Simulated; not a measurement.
# Cd4S: what a guessed cell relaxes into

The task: take a trial cell of Cd4S to zero force and stress.

Program: an electronic-structure code. Level of theory: DFT PBE, scalar-relativistic, plane waves, PAW. These are calculated values, not measurements.

## 1. The structure to begin with

The structure is cubic, space group I-43m (No. 217). The conventional cell has a = 6.593 Å, b = 6.593 Å, c = 6.593 Å, α = 90.00°, β = 90.00°, γ = 90.00°. Around Cd (site symmetry 3m) lie 1 S at 1.96 Å. S (site symmetry -43m) has 4 Cd at 1.96 Å as nearest neighbours.

Coordinates:

```
Cd S
1.0
    -3.29642    3.29642    3.29642
     3.29642   -3.29642    3.29642
     3.29642    3.29642   -3.29642
Cd S
4 1
Direct
  0.00000 0.65750 0.00000
  0.34250 0.34250 0.34250
  0.00000 0.00000 0.65750
  0.65750 0.00000 0.00000
  0.00000 0.00000 0.00000
```

A structure generator made this guess: species swapped into a database cell of SiF4 (I-43m, No. 217), with S on the Si sites and Cd on the F sites. Lengths come from tabulated atomic sizes and are only a guess.

## 2. Probe: one point on a coarse mesh

File input.yaml:

```yaml
crystal:
  lattice:
    - [-3.29641853, 3.29641853, 3.29641853]
    - [3.29641853, -3.29641853, 3.29641853]
    - [3.29641853, 3.29641853, -3.29641853]
  atoms:
    - { symbol: Cd, position: [0.0, 0.65750057, 0.0] }
    - { symbol: Cd, position: [0.34249943, 0.34249943, 0.34249943] }
    - { symbol: Cd, position: [0.0, 0.0, 0.65750057] }
    - { symbol: Cd, position: [0.65750057, 0.0, 0.0] }
    - { symbol: S, position: [0.0, 0.0, 0.0] }
basis:
  ecutwfc: 420
kpoints:
  mp_grid: { grid: [4, 4, 4] }
hamiltonian:
  xc: pbe
scf:
  occupations: { method: gaussian, width: 0.1 }
  lower_state_search: "off"
output:
  forces: true
  stress: true
  eigenvalues: true
```

The run is started by

```bash
$ dft run input.yaml --threads 1 --pin off --max-ram 2560MiB --backend cpu --events-out ev --progress --plain --runs-dir out
```

Standard output, cut to the lines that bear on the results:

```text
Warning: RAYON_NUM_THREADS=1 ignored (pool sized by the plan → 1); use --threads N
[...]
Pseudopotentials: kind: paw
Pseudopotential: Cd, paw, valence charge 20, recommended cutoff 420 eV (normal), Cd.paw
Pseudopotential: S, paw, valence charge 6, recommended cutoff 420 eV (normal), S.paw
Functional definition: PBE
[...]
Crystal: 5 atoms, lattice volume = 143.280 Å³
Basis set: ecut = 420 eV, 2779 PW (Γ), exchange–correlation on 80×80×80 points (8 copies of the dense FFT grid, shifted against one another)
Bands: 52, of which v1, the nominal top of the filled ones, is band 43 counted from 1 (42 counted from 0)
Symmetry: 24 space group operations
Space group: I-43m (ITA 217), of the structure as read, at distance tolerance 5.2e-5 Å
k-points: 8 of 64 (time reversal used)
[...]
SCF iter   1: F=—  HF=-33908.344518 eV  |F-HF|=—  |Δ(HF+E_count)|=         —  Δρ=4.50e-3  dr2=5.84e-2  ethr=1.77e-3  ⟨swp⟩=7.2  Hψ=1717  notcnv=0  defer=5
[...]
SCF iter   7: F=-33908.326750 eV  HF=-33908.326750 eV  |F-HF|=1.00e-7  |Δ(HF+E_count)|=   2.25e-6  Δρ=6.22e-6  dr2=5.33e-8  ethr=1.16e-10  ⟨swp⟩=7.5  Hψ=1701  notcnv=0
[...]
SCF converged after 7 iterations
Free energy (F): -33908.326750 eV
[...]
E sigma→0 (E₀):  -33908.324335 eV
Entropy (-TS):   -0.004830 eV (-0.966 meV/atom)
Fermi energy:    8.636877 eV
[...]
--- Forces (eV/Å), atoms counted from 1 ---
  atom   1  Cd    -7.19817114     7.19817114    -7.19817114
  atom   2  Cd     7.19817114     7.19817114     7.19817114
  atom   3  Cd    -7.19817114    -7.19817114     7.19817114
  atom   4  Cd     7.19817114    -7.19817114    -7.19817114
  atom   5  S     -0.00000000     0.00000000     0.00000000
[...]
--- Stress (GPa, compression-positive) ---
       32.977377       0.000000      -0.000000
        0.000000      32.977377      -0.000000
        0.000000      -0.000000      32.977377
  P = ⅓ Tr σ = 32.9774 GPa (329.774 kbar)
--- Band table (eV; the first three rows and the last of 8) ---
[...]
```

It took 4.6 s on 1 thread of Intel Xeon at 2.70GHz, shared host; peak memory 0.37 GiB.

The probe gives pressure 33.0 GPa, largest force 12.47 eV/Å, gap on this mesh none (metal). A cheap, loose relaxation comes first.

## 3. A loose first relaxation

input.yaml: that of step 2 with these lines changed.

```diff
@@ -24 +24,6 @@
   eigenvalues: true
+relax:
+  adjacent_minimum: "off"
+  f_tol: 0.04
+  max_steps: 70
+  cell: { stress_tol: 0.4 }
```

The run is started by

```bash
$ dft run input.yaml --threads 1 --pin off --max-ram 2560MiB --backend cpu --events-out ev --progress --plain --runs-dir out
```

Standard output:

```text
Warning: RAYON_NUM_THREADS=1 ignored (pool sized by the plan → 1); use --threads N
Engine: dft, x86_64-unknown-linux-gnu
[... 4 set-up lines as earlier in the session ...]
  parameter kappa = 0.804
  parameter beta = 0.06672455060314922
  exchange = pbe_x(kappa = kappa, mu = beta*pi^2/3)
  correlation = pbe_c(beta = beta)
Crystal: 5 atoms, lattice volume = 143.280 Å³
Basis set: ecut = 420 eV, 2779 PW (Γ), exchange–correlation on 80×80×80 points (8 copies of the dense FFT grid, shifted against one another)
Bands: 52, of which v1, the nominal top of the filled ones, is band 43 counted from 1 (42 counted from 0)
[... 2 set-up lines as earlier in the session ...]
k-points: 8 of 64 (time reversal used)
Non-local potential: Cd, projectors of the file, l = 0: 3, l = 1: 2, l = 2: 2, l = 3: 1
Non-local potential: S, projectors of the file, l = 0: 2, l = 1: 2, l = 2: 2
PAW form: soft (Blöchl's): semilocal exchange-correlation on the pseudo side does not see the compensation charge
PAW one-centre angular grid: Cd, 590 points (default); XC on 64 Gauss nodes
PAW one-centre angular grid: S, 110 points (default); XC on 64 Gauss nodes
Initial density: superposition of atomic densities (neutral atoms: chi_scale 0, normalization atom), corrected by the library's trained network
Initial wavefunctions: pseudopotential atomic-orbital guess
Functional: x = pbe(κ = 0.804, μ = 0.2195149727645171), c = pbe(β = 0.06672455060314922)
SCF iter   1: F=—  HF=-33908.344517 eV  |F-HF|=—  |Δ(HF+E_count)|=         —  Δρ=4.50e-3  dr2=5.84e-2  ethr=1.77e-3  ⟨swp⟩=7.2  Hψ=1717  notcnv=0  defer=5
preconditioner: auto → Resta (q_TF=auto, 2.506 Å⁻¹)  ε∞=4.4  [insulator: Δε(μ)=0.308 eV  Ē_g=12.346 eV  σ=0.100 eV  W_gap=0.92  n_scr=42 (ndim 8)  ℏωp=22.8 eV  f_vac=0.102  D(μ)=0.90/eV (n_scr^D=0)  ε∞_Penn≈4.4]
SCF iter   2: F=—  HF=-33908.326684 eV  |F-HF|=—  |Δ(HF+E_count)|=   1.78e-2  Δρ=2.11e-3  dr2=1.22e-2  ethr=6.79e-5  ⟨swp⟩=1.8  Hψ=539  notcnv=0  defer=5
SCF iter   3: F=—  HF=-33908.326545 eV  |F-HF|=—  |Δ(HF+E_count)|=   1.40e-4  Δρ=7.34e-4  dr2=1.35e-3  ethr=1.42e-5  ⟨swp⟩=2.4  Hψ=612  notcnv=0  defer=5
SCF iter   4: F=—  HF=-33908.326706 eV  |F-HF|=—  |Δ(HF+E_count)|=   1.62e-4  Δρ=3.30e-4  dr2=1.71e-4  ethr=1.57e-6  ⟨swp⟩=2.0  Hψ=586  notcnv=0  defer=5
SCF iter   5: F=—  HF=-33908.326745 eV  |F-HF|=—  |Δ(HF+E_count)|=   3.85e-5  Δρ=8.58e-5  dr2=1.31e-5  ethr=1.99e-7  ⟨swp⟩=2.0  Hψ=598  notcnv=0  defer=5
SCF iter   6: F=—  HF=-33908.326748 eV  |F-HF|=—  |Δ(HF+E_count)|=   2.96e-6  Δρ=2.51e-5  dr2=1.22e-6  ethr=1.52e-8  ⟨swp⟩=2.0  Hψ=547  notcnv=0  defer=5
SCF iter   7: F=-33908.326750 eV  HF=-33908.326750 eV  |F-HF|=1.00e-7  |Δ(HF+E_count)|=   2.25e-6  Δρ=6.21e-6  dr2=5.32e-8  ethr=1.16e-10  ⟨swp⟩=8.9  Hψ=1830  notcnv=0
SCF 1 converged in 7 iterations: F = -33908.326750 eV  dr2 = 5.32e-8
relax step   1: F+E_penalty+E_count = -33908.32675023 eV  Δ(F+E_penalty+E_count) = +0.000e0 eV  max|allowed force component| = 7.198e0 eV/Å  Δτ_max = 0.0000 Å  P = +32.977 GPa  Ω = 143.280 Å³  (7 SCF iters, dr2 threshold 1.00e-7 eV, accepted)
Crystal: 5 atoms, lattice volume = 149.862 Å³
Basis set: ecut = 420 eV, 2899 PW (Γ), exchange–correlation on 80×80×80 points (8 copies of the dense FFT grid, shifted against one another)
Initial density: handed on by an earlier stage of this run
Initial wavefunctions: those handed on with the density
iter 1 solved again at ethr=3.98e-4 eV; its pass at ethr=3.10e-3 eV (dr2=3.42e-1 eV) is discarded
SCF iter   1: F=—  HF=-33915.614813 eV  |F-HF|=—  |Δ(HF+E_count)|=         —  Δρ=1.69e-2  dr2=3.49e-1  ethr=3.98e-4  ⟨swp⟩=1.2  Hψ=1916  notcnv=0
preconditioner: auto → Resta (q_TF=auto, 2.487 Å⁻¹)  ε∞=4.6  [insulator: Δε(μ)=0.380 eV  Ē_g=11.761 eV  σ=0.100 eV  W_gap=0.93  n_scr=42 (ndim 8)  ℏωp=22.3 eV  f_vac=0.098  D(μ)=0.87/eV (n_scr^D=0)  ε∞_Penn≈4.6]
SCF iter   2: F=—  HF=-33915.527601 eV  |F-HF|=—  |Δ(HF+E_count)|=   8.72e-2  Δρ=6.03e-3  dr2=3.78e-2  ethr=3.98e-4  ⟨swp⟩=2.0  Hψ=699  notcnv=0
SCF iter   3: F=—  HF=-33915.524032 eV  |F-HF|=—  |Δ(HF+E_count)|=   3.57e-3  Δρ=2.23e-3  dr2=7.15e-3  ethr=4.40e-5  ⟨swp⟩=2.1  Hψ=598  notcnv=0
SCF iter   4: F=—  HF=-33915.523808 eV  |F-HF|=—  |Δ(HF+E_count)|=   2.24e-4  Δρ=5.21e-4  dr2=4.50e-4  ethr=8.32e-6  ⟨swp⟩=2.1  Hψ=570  notcnv=0
SCF iter   5: F=—  HF=-33915.523799 eV  |F-HF|=—  |Δ(HF+E_count)|=   9.23e-6  Δρ=1.49e-4  dr2=4.10e-5  ethr=5.23e-7  ⟨swp⟩=2.0  Hψ=603  notcnv=0
SCF iter   6: F=—  HF=-33915.523820 eV  |F-HF|=—  |Δ(HF+E_count)|=   2.07e-5  Δρ=3.92e-5  dr2=2.74e-6  ethr=4.76e-8  ⟨swp⟩=2.9  Hψ=605  notcnv=0
SCF iter   7: F=-33915.523822 eV  HF=-33915.523822 eV  |F-HF|=8.82e-8  |Δ(HF+E_count)|=   1.99e-6  Δρ=8.40e-6  dr2=1.06e-7  ethr=5.81e-10  ⟨swp⟩=8.9  Hψ=1781  notcnv=0
SCF 2 converged in 7 iterations: F = -33915.523822 eV  dr2 = 1.06e-7
relax step   2: F+E_penalty+E_count = -33915.52382163 eV  Δ(F+E_penalty+E_count) = -7.197e0 eV  max|allowed force component| = 2.710e0 eV/Å  Δτ_max = 0.1950 Å  P = +11.927 GPa  Ω = 149.862 Å³  energy of the carried Pulay correction = -2.033e-3 eV  (7 SCF iters, dr2 threshold 5.00e-7 eV, accepted)
Crystal: 5 atoms, lattice volume = 147.774 Å³
iter 1 solved again at ethr=5.45e-5 eV; its pass at ethr=3.10e-3 eV (dr2=4.69e-2 eV) is discarded
SCF iter   1: F=—  HF=-33917.418724 eV  |F-HF|=—  |Δ(HF+E_count)|=         —  Δρ=7.67e-3  dr2=4.63e-2  ethr=5.45e-5  ⟨swp⟩=1.4  Hψ=1902  notcnv=0
preconditioner: auto → Resta (q_TF=auto, 2.493 Å⁻¹)  ε∞=4.9  [insulator: Δε(μ)=0.270 eV  Ē_g=11.382 eV  σ=0.100 eV  W_gap=0.92  n_scr=42 (ndim 8)  ℏωp=22.4 eV  f_vac=0.094  D(μ)=1.04/eV (n_scr^D=0)  ε∞_Penn≈4.9]
SCF iter   2: F=—  HF=-33917.414217 eV  |F-HF|=—  |Δ(HF+E_count)|=   4.51e-3  Δρ=3.85e-3  dr2=1.28e-2  ethr=5.39e-5  ⟨swp⟩=2.0  Hψ=628  notcnv=0
SCF iter   3: F=—  HF=-33917.414289 eV  |F-HF|=—  |Δ(HF+E_count)|=   7.25e-5  Δρ=1.05e-3  dr2=1.50e-3  ethr=1.49e-5  ⟨swp⟩=2.0  Hψ=449  notcnv=0
SCF iter   4: F=—  HF=-33917.414302 eV  |F-HF|=—  |Δ(HF+E_count)|=   1.29e-5  Δρ=2.54e-4  dr2=7.09e-5  ethr=1.74e-6  ⟨swp⟩=2.0  Hψ=630  notcnv=0
SCF iter   5: F=—  HF=-33917.414345 eV  |F-HF|=—  |Δ(HF+E_count)|=   4.25e-5  Δρ=8.61e-5  dr2=1.16e-5  ethr=8.25e-8  ⟨swp⟩=2.0  Hψ=630  notcnv=0
SCF iter   6: F=—  HF=-33917.414347 eV  |F-HF|=—  |Δ(HF+E_count)|=   2.65e-6  Δρ=2.17e-5  dr2=7.49e-7  ethr=1.35e-8  ⟨swp⟩=2.4  Hψ=676  notcnv=0
SCF iter   7: F=-33917.414348 eV  HF=-33917.414348 eV  |F-HF|=3.20e-8  |Δ(HF+E_count)|=   9.37e-7  Δρ=5.57e-6  dr2=3.62e-8  ethr=5.81e-10  ⟨swp⟩=5.6  Hψ=1626  notcnv=0
SCF 3 converged in 7 iterations: F = -33917.414348 eV  dr2 = 3.62e-8
relax step   3: F+E_penalty+E_count = -33917.41434838 eV  Δ(F+E_penalty+E_count) = -1.891e0 eV  max|allowed force component| = 1.343e0 eV/Å  Δτ_max = 0.1453 Å  P = +5.872 GPa  Ω = 147.774 Å³  energy of the carried Pulay correction = -1.398e-3 eV  (7 SCF iters, dr2 threshold 5.00e-7 eV, accepted)
[... 11 lines left out ...]
relax step   4: F+E_penalty+E_count = -33918.29949344 eV  Δ(F+E_penalty+E_count) = -8.851e-1 eV  max|allowed force component| = 6.239e-1 eV/Å  Δτ_max = 0.1476 Å  P = +2.144 GPa  Ω = 144.244 Å³  energy of the carried Pulay correction = -3.034e-4 eV  (7 SCF iters, dr2 threshold 5.00e-7 eV, accepted)
[... 12 lines left out ...]
relax step   5: F+E_penalty+E_count = -33918.74021700 eV  Δ(F+E_penalty+E_count) = -4.407e-1 eV  max|allowed force component| = 3.357e-1 eV/Å  Δτ_max = 0.1928 Å  P = +2.166 GPa  Ω = 128.750 Å³  energy of the carried Pulay correction = +4.838e-3 eV  (7 SCF iters, dr2 threshold 5.00e-7 eV, accepted)
[... 11 lines left out ...]
relax step   6: F+E_penalty+E_count = -33918.86911708 eV  Δ(F+E_penalty+E_count) = -1.289e-1 eV  max|allowed force component| = 1.584e-1 eV/Å  Δτ_max = 0.1125 Å  P = +2.345 GPa  Ω = 124.703 Å³  energy of the carried Pulay correction = +6.279e-3 eV  (7 SCF iters, dr2 threshold 5.00e-7 eV, accepted)
[... 12 lines left out ...]
relax step   7: F+E_penalty+E_count = -33918.95550767 eV  Δ(F+E_penalty+E_count) = -8.639e-2 eV  max|allowed force component| = 5.311e-3 eV/Å  Δτ_max = 0.1006 Å  P = -0.253 GPa  Ω = 131.988 Å³  energy of the carried Pulay correction = +3.715e-3 eV  (7 SCF iters, dr2 threshold 5.00e-7 eV, accepted)
Initial wavefunctions: pseudopotential atomic-orbital guess (no wavefunctions were taken with the density)
iter 1 solved again at ethr=3.99e-8 eV; its pass at ethr=3.10e-3 eV (dr2=3.43e-5 eV) is discarded
SCF iter   1: F=—  HF=-33918.952445 eV  |F-HF|=—  |Δ(HF+E_count)|=         —  Δρ=1.90e-4  dr2=7.95e-6  ethr=3.99e-8  ⟨swp⟩=3.0  Hψ=2546  notcnv=0
preconditioner: auto → LDOS  [insulator: Δε(μ)=0.432 eV  Ē_g=11.473 eV  σ=0.100 eV  W_gap=0.60  n_scr=42 (ndim 8)  ℏωp=23.8 eV  f_vac=0.051  D(μ)=5.50/eV (n_scr^D=42)  ε∞_Penn≈5.3  β→1.0]
SCF iter   2: F=—  HF=-33918.952413 eV  |F-HF|=—  |Δ(HF+E_count)|=   3.16e-5  Δρ=1.01e-4  dr2=8.20e-6  ethr=9.25e-9  ⟨swp⟩=2.0  Hψ=756  notcnv=0
SCF iter   3: F=—  HF=-33918.952433 eV  |F-HF|=—  |Δ(HF+E_count)|=   1.95e-5  Δρ=3.79e-5  dr2=1.26e-6  ethr=9.25e-9  ⟨swp⟩=2.0  Hψ=754  notcnv=0
SCF iter   4: F=—  HF=-33918.952400 eV  |F-HF|=—  |Δ(HF+E_count)|=   3.26e-5  Δρ=8.59e-6  dr2=6.58e-8  ethr=1.47e-9  ⟨swp⟩=2.0  Hψ=576  notcnv=0
SCF iter   5: F=-33918.952400 eV  HF=-33918.952400 eV  |F-HF|=1.16e-9  |Δ(HF+E_count)|=   1.83e-8  Δρ=1.09e-6  dr2=1.41e-9  ethr=3.72e-12  ⟨swp⟩=3.4  Hψ=1675  notcnv=0
SCF 8 converged in 5 iterations: F = -33918.952400 eV  dr2 = 1.41e-9
relax step   8: F+E_penalty+E_count = -33918.95240028 eV  Δ(F+E_penalty+E_count) = +3.107e-3 eV  max|allowed force component| = 5.292e-3 eV/Å  Δτ_max = 0.0000 Å  P = -0.263 GPa  Ω = 131.988 Å³  stress off target by 2.63e-1 GPa  SCF on the basis re-selected at this cell (its energy is not comparable with the rows above)  (5 SCF iters)
basis re-selected at this cell: Δ(F+E_penalty+E_count) = +3.107e-3 eV, ΔP = -0.009 GPa vs the last step (what re-selecting the basis moved, of the pressure what is left beyond the Pulay correction that the steps carried, after the strain that the cell walked since its last selection, with what the two solves' SCF thresholds leave and, on support functions, any second-order correction that the steps lacked; it is no measure of the basis error at this ecutwfc). This SCF's stress stands 2.63e-1 GPa from its target on what of the cell is left free (relax.cell.stress_tol is 4.00e-1 GPa) and its largest allowed force component is 5.29e-3 eV/Å (relax.f_tol is 4.00e-2 eV/Å): within both
SCF converged after 5 iterations
Free energy (F): -33918.952400 eV
Harris-Foulkes:  -33918.952400 eV  (|F-HF|=1.16e-9)
Internal energy: -33918.924898 eV  (E = F + TS)
E sigma→0 (E₀):  -33918.938649 eV
Entropy (-TS):   -0.027503 eV (-5.501 meV/atom)
Fermi energy:    9.303029 eV
--- Per-component energies (eV) ---
  E_band       = -1923.629338
  E_kinetic    = 2123.442605
  E_local      = -14326.270830  (includes V_loc(G=0)·N_el)
  E_nonlocal   = 159.726468
  E_hartree    = 6627.333878
  E_xc         = -801.913757
  E_vxc        = -970.995151  (∫ρ·V_xc dr)
  E_paw        = -16931.837809  (= ΣΔE_a)
  E_vpaw       = -2164.196476  (= ΣTr[D̂ρ^β])
  E_aug_tail   = 0.000056  (compensation charges beyond the density's cutoff)
  E_ewald      = -10769.405509
  E_smearing   = -0.027503  (= −TS)
  E_closure    = -0.000000  (closes the sum)
  Σ components = -33918.952400   (vs F -33918.952400, Δ=0.00e0)
--- Forces (eV/Å), atoms counted from 1 ---
  atom   1  Cd    -0.00529183     0.00529183    -0.00529183
  atom   2  Cd     0.00529183     0.00529183     0.00529183
  atom   3  Cd    -0.00529183    -0.00529183     0.00529183
  atom   4  Cd     0.00529183    -0.00529183    -0.00529183
  atom   5  S      0.00000000    -0.00000000    -0.00000000
  max |Σ_I F_I| component: 1.75e-18 eV/Å
--- Stress (GPa, compression-positive) ---
       -0.262548       0.000000       0.000000
       -0.000000      -0.262548      -0.000000
        0.000000      -0.000000      -0.262548
  P = ⅓ Tr σ = -0.2625 GPa (-2.625 kbar)
--- Band table (eV; the first three rows and the last of 8) ---
  k-point 0: bands = ["-92.9575", "-92.9563", "-92.9563", "-92.9563", "-54.0223", "-54.0223", "-54.0223", "-54.0186", "-54.0186", "-54.0186", "-54.0084", "-54.0084", "-54.0066", "-54.0066", "-54.0066", "-54.0008", "-4.2013", "0.5963", "0.5963", "0.7935", "0.7935", "0.8856", "0.8856", "0.8856", "1.1857", "1.1857", "1.1857", "1.2633", "1.2633", "1.2633", "1.2674", "1.4531", "1.4531", "1.4531", "1.7040", "1.7040", "1.7040", "4.9948", "5.2990", "5.2990", "5.2990", "9.8187", "9.8187", "9.8187", "10.8367", "10.8367", "10.8367", "14.4247", "14.4247", "14.6896", "14.6896", "14.6896"]
  k-point 1: bands = ["-92.9573", "-92.9565", "-92.9563", "-92.9563", "-54.0216", "-54.0216", "-54.0202", "-54.0178", "-54.0178", "-54.0167", "-54.0104", "-54.0093", "-54.0081", "-54.0081", "-54.0061", "-54.0022", "-4.0865", "0.6465", "0.7141", "0.8189", "0.8620", "0.8840", "0.9475", "0.9858", "1.0089", "1.1168", "1.1811", "1.1901", "1.2656", "1.2710", "1.2755", "1.3995", "1.4118", "1.4217", "1.4878", "1.5916", "1.6045", "4.0523", "5.3189", "5.4477", "6.5373", "8.6865", "8.9054", "10.5726", "10.9341", "11.7815", "12.9900", "13.4590", "13.8044", "14.8812", "15.3629", "16.1435"]
  k-point 2: bands = ["-92.9569", "-92.9569", "-92.9563", "-92.9563", "-54.0211", "-54.0211", "-54.0163", "-54.0162", "-54.0153", "-54.0153", "-54.0125", "-54.0125", "-54.0102", "-54.0102", "-54.0046", "-54.0046", "-3.9609", "0.6048", "0.7612", "0.8338", "0.9483", "0.9552", "1.0412", "1.0698", "1.0809", "1.0929", "1.1371", "1.1455", "1.1487", "1.1663", "1.3072", "1.3168", "1.3550", "1.3659", "1.3991", "1.4483", "1.4511", "3.8646", "5.3274", "5.5851", "6.4473", "8.1826", "9.7178", "11.1637", "11.2156", "11.7377", "12.9082", "14.2170", "14.3210", "14.3949", "16.0355", "16.9239"]
  k-point 7: bands = ["-92.9569", "-92.9569", "-92.9569", "-92.9557", "-54.0233", "-54.0233", "-54.0197", "-54.0197", "-54.0197", "-54.0162", "-54.0092", "-54.0092", "-54.0092", "-54.0035", "-54.0035", "-54.0035", "-3.7077", "0.4986", "0.4986", "0.4986", "0.6796", "0.6796", "0.6796", "1.0362", "1.0362", "1.0362", "1.1654", "1.1654", "1.1654", "1.2257", "1.2257", "1.2257", "1.4386", "1.4917", "1.4917", "1.7193", "1.7193", "4.9840", "4.9840", "4.9840", "8.0628", "8.0628", "10.6558", "10.6558", "10.6558", "12.0381", "12.5687", "12.5687", "12.5687", "14.1328", "18.7987", "18.7987"]
--- Relaxed structure (7 steps of the walk, 7 accepted, 1 SCFs on fresh bases) ---
  F+E_penalty+E_count = -33918.95240028 eV   max|allowed force component| = 5.292e-3 eV/Å   (the final SCF, on the basis selected at the relaxed cell)
  cell:  # Å, volume = 131.9879 Å³
    - [-3.2074362749386975, 3.2074362749386975, 3.2074362749386975]
    - [3.2074362749386975, -3.2074362749386975, 3.2074362749386975]
    - [3.2074362749386975, 3.2074362749386975, -3.2074362749386975]
  atoms:
    - { symbol: Cd, position: [0.0, 0.5009801090340706, 0.0] }
    - { symbol: Cd, position: [0.49901989096592925, 0.49901989096592925, 0.49901989096592925] }
    - { symbol: Cd, position: [0.0, 0.0, 0.5009801090340706] }
    - { symbol: Cd, position: [0.5009801090340706, 0.0, 0.0] }
    - { symbol: S, position: [5.893943003329811e-18, 5.472947074520542e-18, -4.2099592880926965e-19] }
```

Wall time 54 s (1 thread of Intel Xeon at 2.70GHz, shared host); peak memory 0.4 GiB.

Step by step:

| step | E - E(step 1) (eV/cell) | largest force component (eV/Å) | pressure (GPa) | volume (Å³) |
| --- | --- | --- | --- | --- |
| 1 | 0.0000 | 7.1982 | 32.98 | 143.28 |
| 2 | -7.1971 | 2.7099 | 11.93 | 149.86 |
| 3 | -9.0876 | 1.3425 | 5.87 | 147.77 |
| 4 | -9.9727 | 0.6239 | 2.14 | 144.24 |
| 5 | -10.4135 | 0.3357 | 2.17 | 128.75 |
| 6 | -10.5424 | 0.1584 | 2.34 | 124.70 |
| 7 | -10.6288 | 0.0053 | -0.25 | 131.99 |
| 8 | -10.6257 | 0.0053 | -0.26 | 131.99 |

Step 1 is the start. Step 8 repeats the geometry before it on a plane-wave basis chosen anew for that cell, so its energy need not be comparable with the rows above.

Lengths and angles in the start's conventional setting:

|  | before | after | change |
| --- | --- | --- | --- |
| a (Å) | 6.593 | 6.415 | -2.7 % |
| b (Å) | 6.593 | 6.415 | -2.7 % |
| c (Å) | 6.593 | 6.415 | -2.7 % |
| volume (Å³/atom) | 28.66 | 26.40 | -7.9 % |
| shortest distance (Å) | 1.956 | 2.772 | +41.8 % |
| space group (0.01 Å) | I-43m | I-43m | same |

Forces and stress were held to the start's 24 operations: a distortion of lower symmetry was not tested.

[end of part 1 of 2]
